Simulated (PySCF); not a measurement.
# C3CeN3 (Ce(NC)3-): the cost of one run

Program: PySCF 2.14.0. Level of theory: PBE0, Ce lcecp-0-SVP with ECP48, N def2-SVP, C def2-SVP; scalar-relativistic core potentials, no spin–orbit coupling. These are calculated values, not measurements.

1 further run of the same task is left out (for a known fault of the program).

## 1. The starting structure

7 atoms, charge -1, spin multiplicity 1.

Bond lengths: Ce1–N2 2.574 Å, Ce1–N4 2.574 Å, Ce1–N6 2.574 Å, N2–C3 1.180 Å, N4–C5 1.180 Å, N6–C7 1.180 Å. Angles: N2–Ce1–N4 120.0°, N2–Ce1–N6 120.0°, N4–Ce1–N6 120.0°, Ce1–N2–C3 180.0°, Ce1–N4–C5 180.0°, Ce1–N6–C7 180.0°.

Coordinates:

```xyz
7

Ce    0.0000    0.0000    0.0000
N     2.5738    0.0000    0.0000
C     3.7538    0.0000    0.0000
N    -1.2869    2.2290    0.0000
C    -1.8769    3.2509    0.0000
N    -1.2869   -2.2290    0.0000
C    -1.8769   -3.2509    0.0000
```

Formal oxidation states: Ce +2. Each metal's 2 4f electrons lie in its core potential, so multiplicities, spins and levels count the valence alone. For divalent La, Ce, Gd or Lu the extra electron is normally 5d or 6s, so this core forces an excited configuration.

## 2. SCF at the start, singlet

File run.py (the lines that set the calculation):

```python
mol = gto.M(atom='''
Ce     0.00000     0.00000     0.00000
N      2.57380     0.00000     0.00000
C      3.75380     0.00000     0.00000
N     -1.28690     2.22900     0.00000
C     -1.87690     3.25090     0.00000
N     -1.28690    -2.22900     0.00000
C     -1.87690    -3.25090     0.00000''',
    basis={'Ce': 'lcecp-0-SVP', 'N': 'def2-SVP', 'C': 'def2-SVP'},
    ecp={'Ce': 'lcecp-0-SVP'},
    charge=-1, spin=0)
mf = dft.RKS(mol, xc='PBE0')
mf.grids.atom_grid = (50, 194)  # f atoms: unpruned, at least (60, 302)
mf = mf.density_fit()  # fitting sets: Ce AutoAux, N def2-universal-JKFIT, C def2-universal-JKFIT
mf.conv_tol = 1e-08; mf.max_cycle = 55
mf.kernel(dm0)  # dm0: free metal ions and neutral atoms
```

Run with:

```bash
$ OMP_NUM_THREADS=2 python run.py
```

What time and memory should one allow on 2 threads of Arm Neoverse V2, shared host?

About 3.6 s, with a peak of 0.59 GiB.
